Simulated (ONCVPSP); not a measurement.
**An ONCV potential for hafnium, from input to tests**

Aim: build the potential from the settings below, then test how well it stands in for the atom: other configurations, scattering, ghost states and the plane-wave cutoff that it needs.

The numbers are computed with ONCVPSP 4.0.1 (PBE, scalar-relativistic, spin-unpolarised reference atom).

**1. The atom and the settings**

The settings as typed:

```json
{
  "element": "hafnium (Hf, Z = 72)",
  "type": "optimised norm-conserving Vanderbilt (ONCV)",
  "frozen core": "[Kr] 4d10 4f14",
  "valence charge": "12",
  "reference configuration": "5s2 5p6 5d2 (charge +2)",
  "partial waves": "5s: rc 1.40 bohr, ncon 4, nbas 8, qcut 7.1 1/bohr, 1 projector; 5p: rc 1.50 bohr, ncon 4, nbas 9, qcut 4.5 1/bohr, 2 projectors, debl 0.9 Ha; 5d: rc 2.20 bohr, ncon 4, nbas 9, qcut 7.8 1/bohr, 2 projectors, debl 1.9 Ha",
  "local potential": "polynomial inside 0.95 bohr (lpopt 5, dvloc0 0 Ha)",
  "core correction": "Teter function, fcfact 1.75, rcfact 1.05"
}
```

An earlier all-electron run gives the scale for the radii.

All-electron outer shells of the reference configuration (PBE, scalar-relativistic, ld1.x):

```json
{"shell": "5p", "level (eV)": "-50.63", "outermost node (bohr)": "0.60", "outermost maximum (bohr)": "1.16"}
{"shell": "4f", "level (eV)": "-31.91", "outermost node (bohr)": "–", "outermost maximum (bohr)": "0.45"}
{"shell": "6s", "level (eV)": "-17.50", "outermost node (bohr)": "1.36", "outermost maximum (bohr)": "2.68"}
{"shell": "5d", "level (eV)": "-16.70", "outermost node (bohr)": "0.67", "outermost maximum (bohr)": "1.65"}
{"shell": "6p", "level (eV)": "-12.02", "outermost node (bohr)": "1.62", "outermost maximum (bohr)": "3.36"}
```

**2. The generation run**

Contents of Hf.dat:

```
# ATOM AND REFERENCE CONFIGURATION
# atsym  z   nc   nv     iexc    psfile
  Hf 72.00   10    3        4      upf
#
#   n    l    f
    1    0    2.00
    2    0    2.00
    2    1    6.00
    3    0    2.00
    3    1    6.00
    3    2   10.00
    4    0    2.00
    4    1    6.00
    4    2   10.00
    4    3   14.00
    5    0    2.00
    5    1    6.00
    5    2    2.00
#
# PSEUDOPOTENTIAL AND OPTIMIZATION
# lmax
    2
#
#   l,   rc,      ep,       ncon, nbas, qcut
    0    1.40    0.00    4    8    7.10
    1    1.50    0.00    4    9    4.50
    2    2.20    0.00    4    9    7.80
#
# LOCAL POTENTIAL
# lloc, lpopt,  rc(5),   dvloc0
    4    5    0.95    0.00
#
# VANDERBILT-KLEINMAN-BYLANDER PROJECTORs
# l, nproj, debl
    0    1    1.80
    1    2    0.90
    2    2    1.90
#
# MODEL CORE CHARGE
# icmod, fcfact, rcfact
    3    1.75    1.05
#
# LOG DERIVATIVE ANALYSIS
# epsh1, epsh2, depsh
   -5.00    5.00    0.04
#
# OUTPUT GRID
# rlmax, drl
    6.00    0.01
#
# TEST CONFIGURATIONS
# ncnf
    4
# nvcnf
#   n    l    f
    4
    5    0    2.00
    5    1    6.00
    5    2    2.00
    6    0    2.00
#
    4
    5    0    2.00
    5    1    6.00
    5    2    2.00
    6    0    1.00
#
    3
    5    0    2.00
    5    1    6.00
    5    2    1.00
#
    4
    5    0    2.00
    5    1    6.00
    5    2    3.00
    6    0    1.00
#
```

Launch:

```sh
$ oncvpsp.x < Hf.dat > Hf.out
```

Output in Hf.out (without the consistency checks and plot data):

```text
ONCVPSP  (Optimized Norm-Conservinng Vanderbilt PSeudopotential)
scalar-relativistic version 4.0.1

#   n    l    f        energy (Ha)
    1    0    2.00    -2.3998645E+03
    2    0    2.00    -4.1087787E+02
    2    1    6.00    -3.6081309E+02
    3    0    2.00    -9.4047889E+01
    3    1    6.00    -7.9093717E+01
    3    2   10.00    -6.1405874E+01
    4    0    2.00    -1.9390473E+01
    4    1    6.00    -1.4485495E+01
    4    2   10.00    -8.1494512E+00
    4    3   14.00    -1.1726605E+00
    5    0    2.00    -3.0165004E+00
    5    1    6.00    -1.8604542E+00
    5    2    2.00    -6.1387286E-01

Reference configufation results
  iterations    32
  all-electron total energy (Ha)   -1.50774026D+04

Begin loop to  construct optimized pseudo wave functions
and semi-local pseudopoentials for all angular momenta

Calculating optimized projector #   1

 for l=   0

    Fraction of norm inside rc  0.781523
    Optimizing pswf for qcut=   7.11 a_B^-1,  ecut=  25.29 Ha
    Residual kinetic energy error=  2.66D-04 Ha

    Energy error per electron        Cutoff
         Ha          eV             Ha
         0.01000     0.27211       18.30
         0.00100     0.02721       22.57
         0.00010     0.00272       47.84
         0.00001     0.00027       90.34

WARNING wellstate: negative energy specified for n= 6 l=  1
WARNING scattering state with energy  0.25000000
WARNING will be used for the first projector

   Wellstate for l =  1  n =  7
     eigenvalue =   0.2500
     asymptotic potential =   0.7500
     half-point radius =  5.0438

Calculating optimized projector #   1

 for l=   1

    Fraction of norm inside rc  0.683493
    Optimizing pswf for qcut=   4.51 a_B^-1,  ecut=  10.15 Ha
    Residual kinetic energy error=  3.59D-03 Ha

    Energy error per electron        Cutoff
         Ha          eV             Ha
         0.01000     0.27211        7.45
         0.00100     0.02721       54.50
         0.00010     0.00272      118.09
         0.00001     0.00027      151.00

Calculating optimized projector #   2

 for l=   1

    Fraction of norm inside rc  0.041100
    Optimizing pswf for qcut=   4.51 a_B^-1,  ecut=  10.15 Ha
    Residual kinetic energy error=  9.28D-04 Ha

    Energy error per electron        Cutoff
         Ha          eV             Ha
         0.01000     0.27211        6.28
         0.00100     0.02721        9.93
         0.00010     0.00272       32.49
         0.00001     0.00027       82.96

   Wellstate for l =  2  n =  7
     eigenvalue =   1.2861
     asymptotic potential =   1.7861
     half-point radius =  4.0492

Calculating optimized projector #   1

 for l=   2

    Fraction of norm inside rc  0.610613
    Optimizing pswf for qcut=   7.79 a_B^-1,  ecut=  30.37 Ha
    Residual kinetic energy error=  1.17D-09 Ha

    Energy error per electron        Cutoff
         Ha          eV             Ha
         0.01000     0.27211        9.50
         0.00100     0.02721       13.24
         0.00010     0.00272       16.73
         0.00001     0.00027       19.94

Calculating optimized projector #   2

 for l=   2

    Fraction of norm inside rc  0.108876
    Optimizing pswf for qcut=   7.79 a_B^-1,  ecut=  30.37 Ha
    Residual kinetic energy error=  3.84D-09 Ha

    Energy error per electron        Cutoff
         Ha          eV             Ha
         0.01000     0.27211       10.09
         0.00100     0.02721       13.51
         0.00010     0.00272       16.55
         0.00001     0.00027       19.33

Construct Vanderbilt / Kleinmman-Bylander projectors

B matrix Hermiticity error, ll=   1
   1   2   -2.0595E-04

  Orthonormal projector coefficients  1.4109E+01  2.8825E+00

B matrix Hermiticity error, ll=   2
   1   2   -1.3365E-04

  Orthonormal projector coefficients  7.8118E+00  5.6035E-01

Model core correction analysis
  based on d2Exc/dn_idn_j

d2excae - all-electron derivatives

   -2.743854D-02   -2.397101D-02   -1.091222D-02
   -2.397099D-02   -2.453144D-02   -1.584949D-02
   -1.091179D-02   -1.584906D-02   -2.400170D-02

d2excps - pseudofunction derivatives with no core correction

   -4.514840D-02   -3.529440D-02   -1.427362D-02
   -3.529582D-02   -3.201065D-02   -1.846149D-02
   -1.427353D-02   -1.846088D-02   -2.615316D-02

rms 2nd derivative error    8.608278E-03

rmatch, rhocmatch    1.0271    7.5159

Teter function model core charge with specified parameters

d2excps - pseudofunction derivatives with core correction

   -4.096924D-02   -3.259394D-02   -1.378567D-02
   -3.259495D-02   -3.021636D-02   -1.822970D-02
   -1.378541D-02   -1.822910D-02   -2.614255D-02

rms 2nd derivative error    6.637884E-03

Pseudoatom total energy  -48.447044

Diagnostic tests using Vanderbilt-Kleinman-Bylander pseudopotentials
  1 or more projectors used as specified by nproj input data

   l    rcore       rmatch      e in        delta e   norm test  slope test

   0   1.4018906   1.4444551  -3.0165004  -0.0000153   0.9999937   1.0000084

   1   1.5062252   1.5519575  -1.8604542  -0.0000123   1.0001293   1.0001507
   1   1.5062252   1.5519575   0.2500000   0.0000025   1.0004324   1.0004324

   2   2.2088218   2.2758864  -0.6138729   0.0000001   1.0000463   1.0000535
   2   2.2088218   2.2758864   1.2861271   0.0000260   1.0002193   1.0002193

 Testing for bound ghosts
   n   l    E NL Schr. Eq   E Basis Diag.   E Cutoff

       0                       -8.536100     96.07  WARNING - GHOST(-)
   1   0       -3.016516       -3.016489     96.07

   2   1       -1.860466       -1.860274    174.14

   3   2       -0.613873       -0.613112     90.79

 Testing for highly-localized positive-energy ghosts
       l    <radius>/rc     E Basis Diag.   E Cutoff

       1        0.822813        5.346265    174.14  WARNING - GHOST(+)

Test configuration 0

   n   l     f        eae           eps        diff
   1   0  2.0000-2399.86452485
   2   0  2.0000 -410.87786526
   2   1  6.0000 -360.81309086
   3   0  2.0000  -94.04788888
   3   1  6.0000  -79.09371685
   3   2 10.0000  -61.40587446
   4   0  2.0000  -19.39047334
   4   1  6.0000  -14.48549530
   4   2 10.0000   -8.14945118
   4   3 14.0000   -1.17266053
   5   0  2.0000   -3.01650037   -3.01651568   -1.53D-05
   5   1  6.0000   -1.86045423   -1.86046649   -1.23D-05
   5   2  2.0000   -0.61387286   -0.61387281    5.05D-08

    Total energies and differences
      AE_ref= -1.50774026D+04  AE_tst= -1.50774026D+04  dif=  0.00D+00
      PS_ref= -4.84470442D+01  PS_tst= -4.84470442D+01  dif= -4.26D-14
      PSP excitation error=  4.26D-14

Test configuration 1

psatom: WARNING lschvkbb convergence error n,l,iter=   2   0   2
ea(ii),et,emin,emax -6.431083E-01 -7.074192E-01 -7.074192E-01 -7.074192E-01
run_config: WARNING for fully non-local PS atom, stg. 2
 WARNING no output for configuration 2

Test configuration 2

psatom: WARNING lschvkbb convergence error n,l,iter=   2   0   2
ea(ii),et,emin,emax -6.431083E-01 -7.074192E-01 -7.074192E-01 -7.074192E-01
run_config: WARNING for fully non-local PS atom, stg. 2
 WARNING no output for configuration 3

Test configuration 3

   n   l     f        eae           eps        diff
   1   0  2.0000-2400.31595039
   2   0  2.0000 -411.33091553
   2   1  6.0000 -361.26623358
   3   0  2.0000  -94.49722147
   3   1  6.0000  -79.54308201
   3   2 10.0000  -61.85584301
   4   0  2.0000  -19.84017864
   4   1  6.0000  -14.93558458
   4   2 10.0000   -8.60011514
   4   3 14.0000   -1.62247347
   5   0  2.0000   -3.46425814   -3.47065679   -6.40D-03
   5   1  6.0000   -2.29723282   -2.30171916   -4.49D-03
   5   2  1.0000   -0.99686582   -0.99795657   -1.09D-03

    Total energies and differences
      AE_ref= -1.50774026D+04  AE_tst= -1.50766017D+04  dif=  8.01D-01
      PS_ref= -4.84470442D+01  PS_tst= -4.76455943D+01  dif=  8.01D-01
      PSP excitation error= -5.35D-04

Test configuration 4

psatom: WARNING lschvkbb convergence error n,l,iter=   2   0   2
ea(ii),et,emin,emax -3.750653E-01 -4.125718E-01 -4.125718E-01 -4.125718E-01
run_config: WARNING for fully non-local PS atom, stg. 2
 WARNING no output for configuration 5
```

Run time: 4.8 s. Hardware: 1 thread, shared host.

The projector energies used in the p channel were -1.860, 0.250 Ha; the program set a typed value aside.

All-electron and pseudo partial waves u(r) = r·R(r), from the program's wave files:

```csv
r (bohr),5p AE,5p PS,5d AE,5d PS
0.110,0.2125,0.0200,0.1990,0.0015
0.220,0.1033,0.0810,-0.0011,0.0116
0.330,-0.4237,0.1789,-0.2569,0.0371
0.440,-0.4674,0.2997,-0.2989,0.0817
0.550,-0.1642,0.4312,-0.1847,0.1454
0.660,0.2234,0.5678,-0.0094,0.2246
0.770,0.5570,0.6983,0.1704,0.3135
0.880,0.7926,0.8055,0.3292,0.4047
0.990,0.9319,0.8837,0.4588,0.4915
1.100,0.9926,0.9385,0.5586,0.5680
1.210,0.9953,0.9659,0.6316,0.6305
1.320,0.9586,0.9516,0.6816,0.6774
1.430,0.8974,0.8971,0.7127,0.7087
1.540,0.8227,0.8226,0.7286,0.7259
1.650,0.7424,0.7423,0.7326,0.7310
1.760,0.6616,0.6615,0.7271,0.7264
1.870,0.5838,0.5838,0.7145,0.7142
1.980,0.5111,0.5111,0.6965,0.6964
2.090,0.4445,0.4445,0.6745,0.6744
2.200,0.3845,0.3845,0.6496,0.6495
2.310,0.3311,0.3310,0.6227,0.6227
2.420,0.2839,0.2839,0.5945,0.5945
2.530,0.2427,0.2426,0.5657,0.5656
2.640,0.2068,0.2068,0.5365,0.5365
2.750,0.1757,0.1757,0.5075,0.5075
2.860,0.1490,0.1490,0.4788,0.4788
```

Densities times 4π (e/bohr³); a dash where the program caps the true core:

```csv
r (bohr),pseudo valence,true core,model core
0.110,0.2576,–,12.73
0.330,2.297,–,9.757
0.550,5.564,–,5.653
0.770,7.95,–,2.392
0.990,7.667,9.431,0.6909
1.210,5.77,2.7,0.1169
1.430,3.477,0.918,0.007179
1.650,1.854,0.347,4.015e-05
1.870,0.9682,0.1401,0.000224
2.090,0.5126,0.0592,8.652e-06
2.310,0.2802,0.02587,1.134e-05
2.530,0.1592,0.01161,4.576e-06
2.750,0.094,0.00532,2.632e-07
```

**3. Transferability, from the output's test configurations**

3 tests gave no usable result (5s2 5p6 5d2 6s2; 5s2 5p6 5d2 6s1; 5s2 5p6 5d3 6s1).

Excitation and ionisation energies from 5s2 5p6 5d2, with the error of the potential.

| valence configuration | charge | ΔE all-electron (eV) | error AE − PS (meV) |
| --- | --- | --- | --- |
| 5s2 5p6 5d1 | +3 | 21.794 | -15 |

**4. Scattering by logarithmic derivatives**

Taken from the files of the generation run. The phase is arctan(r·R′/R) of the radial function R, unwrapped, with energies in Ha. A pole is an energy at which the radial function vanishes at the test radius. The pseudo phase is shifted by a multiple of π to meet the all-electron one at the reference energy. Levels narrower than the energy grid can be missing from the poles. The last column is the largest difference on the grid between −0.5 and +0.5 Ha.

| channel | radius (bohr) | reference (Ha) | poles AE | poles PS | energies with phases within 0.05 rad (Ha) | largest difference near zero (rad) |
| --- | --- | --- | --- | --- | --- | --- |
| s | 1.42 | -3.02 | -1.16 | -1.19 | below 2.0 | 0.010 |
| p | 1.52 | -1.86 | 0.08 | 0.08 | below 3.7 | 0.000 |
| d | 2.24 | -0.61 | 0.13 | 0.13, 4.96 | the whole range | 0.000 |

Phases (rad) along the scan:

```csv
E (Ha),s AE,s PS,d AE,d PS
-4.96,0.664,0.662,1.389,1.389
-4.48,0.204,0.201,1.375,1.375
-4.00,-0.468,-0.471,1.358,1.358
-3.52,-0.963,-0.964,1.335,1.335
-3.04,-1.223,-1.223,1.304,1.304
-2.56,-1.367,-1.368,1.258,1.258
-2.08,-1.459,-1.460,1.178,1.178
-1.60,-1.524,-1.526,1.005,1.005
-1.12,-1.575,-1.577,0.383,0.383
-0.64,-1.617,-1.622,-1.032,-1.032
-0.16,-1.656,-1.662,-1.459,-1.459
0.32,-1.693,-1.703,-1.627,-1.627
0.80,-1.732,-1.747,-1.761,-1.761
1.28,-1.774,-1.798,-1.966,-1.966
1.76,-1.823,-1.863,-2.582,-2.582
2.24,-1.886,-1.952,-3.926,-3.928
2.72,-1.969,-2.093,-4.370,-4.372
3.20,-2.092,-2.342,-4.520,-4.522
3.68,-2.288,-2.822,-4.597,-4.599
4.16,-2.626,-3.506,-4.647,-4.650
4.64,-3.151,-3.989,-4.685,-4.689
```

**5. Plane-wave cutoff and ghosts**

Read off the output, the cutoffs (Ha) at which the residual kinetic energy of the hardest occupied pseudo-wave falls to 1 and 0.1 mHa per electron: 54 Ha and 118 Ha.

The program's own ghost test: GHOST(-) flagged for s at -232.3 eV; GHOST(+) flagged for p at 145.5 eV.

Cutoff (Ha) at which the first wave of each channel reaches a given error (Ha per electron):

```csv
error,s,p,d
1.0e-02,18.3,7.4,9.5
3.2e-03,20.5,13.2,11.4
1.0e-03,22.6,54.5,13.2
3.2e-04,25.4,107.0,15.1
1.0e-04,47.8,118.1,16.7
3.2e-05,80.9,126.1,18.5
1.0e-05,90.3,151.0,19.9
```

**6. Summary of results**

| quantity | value |
| --- | --- |
| cutoffs for 1 and 0.1 mHa per electron, occupied waves | 54 Ha and 118 Ha |
| bound ghosts | s at -232.28 eV |
| GHOST(+) flags | p at 145 eV |
| largest test error (AE − PS) | -15 meV, for 5s2 5p6 5d1 (3 tests unsolved) |
| largest phase difference near zero energy, channels read | 0.010 rad |
| rms error of d²Exc/dn², without and with the model core | 8.61 and 6.64 mHa |
| projector energies reset by the program | p: -1.860, 0.250 Ha |

In words: It has a bound ghost (s), which would be filled ahead of the true valence states and rules the file out. By total energies transferability is good where solved: the largest error is 15 meV on 21.8 eV, for 5s2 5p6 5d1. Atomic tests can pass in spite of a ghost, since they solve only for the levels asked. Of the tests 3 gave no usable result, which is a warning in itself. The potential is hard: the looser tolerance needs 54 Ha. The 5p wave sets it; 5s needs 23 Ha. Near zero energy the phases of the channels with partial waves agree within 0.010 rad. The program also flags highly localised states, GHOST(+) (p). Note that the frozen 4f shell (-32 eV) lies no deeper than the valence 5s shell (-82 eV). All of this concerns the isolated atom, not yet a solid.
